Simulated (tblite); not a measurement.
# TaN2H5O2 (SMILES [NH]=[Ta]([NH2])([OH])[OH]) at IPEA1-xTB

What is the vertical ionisation energy of TaN2H5O2 at IPEA1-xTB? 

The calculation is run with tblite 0.8.0.

7 further runs of the same task are left out: 7 set aside as unsound or not needed.

### 1 The structure to begin with

The species is TaN2H5O2 (10 atoms), meant as a singlet with charge 0. SMILES: `[NH]=[Ta]([NH2])([OH])[OH]`. Geometry: relaxed at PBE0-D4/def2-TZVP. This is one conformer, not always the lowest.

Bond lengths: N1–Ta2 1.769 Å, Ta2–N3 1.986 Å, Ta2–O4 1.919 Å, Ta2–O5 1.919 Å, N1–H6 1.005 Å, N3–H7 1.010 Å, N3–H8 1.007 Å, O4–H9 0.956 Å, O5–H10 0.956 Å. Some angles: N1–Ta2–N3 104.6°, N1–Ta2–O4 112.0°, N1–Ta2–O5 112.0°, N3–Ta2–O4 110.3°, N3–Ta2–O5 110.3°, O4–Ta2–O5 107.7°, Ta2–N1–H6 175.6°, Ta2–N3–H7 124.0°, Ta2–N3–H8 125.6°, Ta2–O4–H9 131.0°.

### 2 Energy and forces at IPEA1-xTB

Contents of xtb_job.py:

```python
"""IPEA1-xTB energy and gradient"""
import json
import numpy as np
from tblite.interface import Calculator

symbols = ["N", "Ta", "N", "O", "O", "H", "H", "H", "H", "H"]
numbers = np.array([7, 73, 7, 8, 8, 1, 1, 1, 1, 1])
positions = np.array([  # bohr
    [-1.940182, 2.444172, -0.819385],
    [0.217696, 0.207114, 0.412527],
    [-0.017197, -2.717615, -1.927332],
    [-0.653278, -0.803512, 3.783799],
    [3.607676, 1.491183, 0.487549],
    [-3.128064, 3.804208, -1.408224],
    [0.997208, -4.322749, -1.733257],
    [-1.142717, -2.825330, -3.457632],
    [-2.088714, -0.408559, 4.806518],
    [4.304985, 3.034522, -0.139462],
])

tb = Calculator("IPEA1-xTB", numbers, positions, charge=0, uhf=0)
tb.set("accuracy", 0.1)
tb.add("spin-polarization", 1.0)
res = tb.singlepoint()

print(f"total energy: {res.get('energy'):.8f} Eh")
eps = np.atleast_2d(res.get("orbital-energies")) * 27.211386
occ = np.atleast_2d(res.get("orbital-occupations"))
filled = occ.sum(axis=0) if eps.shape[0] == 1 else occ[0]
homo = np.nonzero(filled > 0.5)[0].max()
print(f"HOMO {eps[0, homo]:.4f} eV")
if homo + 1 < eps.shape[1]:
    print(f"LUMO {eps[0, homo + 1]:.4f} eV, gap {eps[0, homo + 1] - eps[0, homo]:.4f} eV")
mu = res.get("dipole") * 2.541746
print(f"dipole: {np.linalg.norm(mu):.4f} D, components " + " ".join(f"{c:.4f}" for c in mu))
q = res.get("charges")
g = res.get("gradient")
print("atom     charge      dE/dx        dE/dy        dE/dz   (Eh/bohr)")
for i, s in enumerate(symbols):
    print(f"{s:<2}{i + 1:<3} {q[i]:9.4f} {g[i, 0]:12.7f} {g[i, 1]:12.7f} {g[i, 2]:12.7f}")
print(f"gradient norm {np.linalg.norm(g):.6f} Eh/bohr")
out = {k: np.asarray(res.get(k)).tolist() for k in ("energy", "gradient", "charges", "dipole", "orbital-energies", "orbital-occupations")}
out.update(symbols=symbols, positions=(positions * 0.529177210903).tolist())
json.dump(out, open("results.json", "w"))
```

Started as:

```console
$ python xtb_job.py
```

Standard output:

```text
------------------------------------------------------------
  cycle        total energy    energy error   density error
------------------------------------------------------------
      1     -21.17615383408  -2.1356818E+01   5.7581174E-01
      2     -21.05142440516   1.2472943E-01   4.9392130E-01
      3     -22.02332140877  -9.7189700E-01   2.1628149E-01
      4     -22.09321957039  -6.9898162E-02   9.1361404E-02
      5     -22.16456584628  -7.1346276E-02   1.5658407E-02
      6     -22.16537100009  -8.0515381E-04   1.3873921E-02
      7     -22.16630204829  -9.3104819E-04   4.7858420E-03
      8     -22.16641129385  -1.0924556E-04   9.2661750E-04
      9     -22.16641424766  -2.9538083E-06   6.8371334E-04
     10     -22.16641671879  -2.4711302E-06   4.0366256E-05
     11     -22.16641672967  -1.0887941E-08   3.7727638E-06
     12     -22.16641672975  -7.4805939E-11   1.5739497E-06
------------------------------------------------------------

 total:                                   0.060 sec
total energy: -22.16641673 Eh
HOMO -11.3911 eV
LUMO -6.3199 eV, gap 5.0712 eV
dipole: 1.2856 D, components 0.3750 -1.1822 -0.3381
atom     charge      dE/dx        dE/dy        dE/dz   (Eh/bohr)
N 1     -0.3540    0.0070447   -0.0047055    0.0058401
Ta2      0.5162   -0.0361359    0.0220308   -0.0313560
N 3     -0.3644   -0.0007526   -0.0311010   -0.0226213
O 4     -0.3707    0.0012910   -0.0140355    0.0319838
O 5     -0.3708    0.0342266    0.0038241    0.0065080
H 6      0.1617    0.0110593   -0.0108327    0.0067509
H 7      0.1714   -0.0022610    0.0148956    0.0074471
H 8      0.1629    0.0040833    0.0133786    0.0145909
H 9      0.2238   -0.0010117    0.0077874   -0.0159710
H 10     0.2238   -0.0175437   -0.0012418   -0.0031725
gradient norm 0.091773 Eh/bohr
```

Run time: 0.67 s. Hardware: 1 thread of Intel Xeon at 2.50GHz (Skylake/Cascade Lake), shared host; peak memory 0.067 GiB.

### 3 The doublet cation, same level

Contents of script.py:

```python
import json
import numpy as np
from ase import Atoms
from ase.units import Bohr
from tblite.ase import TBLite
from ase.units import kJ, mol as mol_
from ase.units import Debye

system = Atoms(["N", "Ta", "N", "O", "O", "H", "H", "H", "H", "H"], positions=Bohr * np.array([
    [-1.940182, 2.444172, -0.819385],
    [0.217696, 0.207114, 0.412527],
    [-0.017197, -2.717615, -1.927332],
    [-0.653278, -0.803512, 3.783799],
    [3.607676, 1.491183, 0.487549],
    [-3.128064, 3.804208, -1.408224],
    [0.997208, -4.322749, -1.733257],
    [-1.142717, -2.825330, -3.457632],
    [-2.088714, -0.408559, 4.806518],
    [4.304985, 3.034522, -0.139462],
]))
start = system.get_positions()

system.calc = TBLite(
    method="IPEA1-xTB",
    charge=1,
    multiplicity=2,
    accuracy=0.1,
    spin_polarization=1.0,
    verbosity=0,
)
print(f"Energy: {system.get_potential_energy() / (kJ / mol_):.6f} kJ/mol")
print(f"Dipole: {np.linalg.norm(system.get_dipole_moment()) / Debye:.4f} D")
print("Charges:", np.round(system.get_charges(), 4))
print("Forces (eV/angstrom):")
for a, F in zip(system, system.get_forces()):
    print(f"{a.symbol:<2} {F[0]:11.6f} {F[1]:11.6f} {F[2]:11.6f}")
json.dump(dict(energy=system.get_potential_energy(), forces=system.get_forces().tolist(), dipole=system.get_dipole_moment().tolist(), charges=system.get_charges().tolist(),
               symbols=system.get_chemical_symbols(), start=start.tolist(), final=system.positions.tolist()), open("results.json", "w"))
```

Started as:

```console
$ python script.py
```

Standard output:

```text
Energy: -56848.549630 kJ/mol
Dipole: 2.2931 D
Charges: [-0.2707  0.8259 -0.2311 -0.2944 -0.2944  0.2232  0.2426  0.2346  0.2821
  0.2821]
Forces (eV/angstrom):
N    -0.635458    0.481477   -0.486589
Ta    3.027773   -1.061140    3.173785
N    -0.133355    0.941572    0.483349
O     0.006332    1.229948   -2.458688
O    -2.721205   -0.244993   -0.348827
H    -0.538951    0.531670   -0.326403
H     0.143512   -0.730057   -0.322625
H    -0.243264   -0.594995   -0.728931
H    -0.039199   -0.595793    0.961439
H     1.133816    0.042313    0.053490
```

Wall time 0.47 s (1 thread of Intel Xeon at 2.50GHz (Skylake/Cascade Lake), shared host); peak memory 0.067 GiB.

### 4 What came out

Level: IPEA1-xTB.

| quantity | value |
| --- | --- |
| singlet TaN2H5O2: total energy | -22.16642 Eh |
| singlet TaN2H5O2: dipole moment | 1.29 D |
| singlet TaN2H5O2: HOMO energy | -11.39 eV |
| singlet TaN2H5O2: LUMO energy | -6.32 eV |
| singlet TaN2H5O2: HOMO–LUMO gap | 5.07 eV |
| singlet TaN2H5O2: largest force on an atom | 2.709 eV/Å |
| doublet cation: total energy | -21.65247 Eh |
| doublet cation: largest force on an atom | 4.513 eV/Å |
| vertical ionisation energy (to the doublet cation) | 13.985 eV |

What this shows: Removing an electron at fixed nuclei costs 13.99 eV (323 kcal/mol). The largest force (singlet TaN2H5O2) is 2.71 eV/Å: the shape isn't a stationary point for this species at this level. No empirical shift is applied, and without it xTB methods put this difference several eV too high.
